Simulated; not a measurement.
# GdZn: the cost of one run

Method: DFT PBE+U, scalar-relativistic, plane waves, PAW.

1 further run of the same task is left out (set aside as unsound or not needed).

## Step 1: The system as given

Symmetry: Pm-3m, No. 221, cubic system. The conventional cell has a = 3.612 Å, b = 3.612 Å, c = 3.612 Å, α = 90.00°, β = 90.00°, γ = 90.00°. Around Gd (site symmetry m-3m) lie 8 Zn at 3.13 Å. Zn (site symmetry m-3m) has 8 Gd at 3.13 Å as nearest neighbours.

As a file:

```
Gd Zn
1.0
     3.61150    0.00000    0.00000
     0.00000    3.61150    0.00000
     0.00000    0.00000    3.61150
Gd Zn
1 1
Cartesian
  0.0000 0.0000 0.0000
  1.8058 1.8058 1.8058
```

This cell was relaxed beforehand with the same method: volume 23.55 Å³/atom, gap on the mesh none (metal), site moments up to 7.3 μB.

## Step 2: A coarse run to find the state of the open shells

Contents of input.yaml:

```yaml
crystal:
  lattice:
    - [3.6115010094, 0.0, 0.0]
    - [0.0, 3.6115010094, 0.0]
    - [0.0, 0.0, 3.6115010094]
  atoms:
    - { symbol: Gd, position: [0.0, 0.0, 0.0], spin: 8.02 }
    - { symbol: Zn, position: [0.5, 0.5, 0.5] }
basis:
  ecutwfc: 420
kpoints:
  mp_grid: { grid: [4, 4, 4] }
hamiltonian:
  xc: pbe
  hubbard: { sites: [{ species: Gd, l: f, u_eff: 6.0 }] }
scf:
  occupations: { method: gaussian, width: 0.1 }
output:
  forces: true
  stress: true
  eigenvalues: true
  hubbard: { sites: [{ species: Gd, l: f }] }
  populations: true
magnetization:
  spin_polarized: true
```

On the command line:

```bash
dft run input.yaml --threads 4 --pin off --max-ram 10240MiB --backend cpu --events-out ev --progress --plain --runs-dir out
```

**Question.** How long does this run take on 4 threads of Arm Neoverse V2, shared host, and how much memory does it need?

About 1.4 s, with a peak of 0.39 GiB.
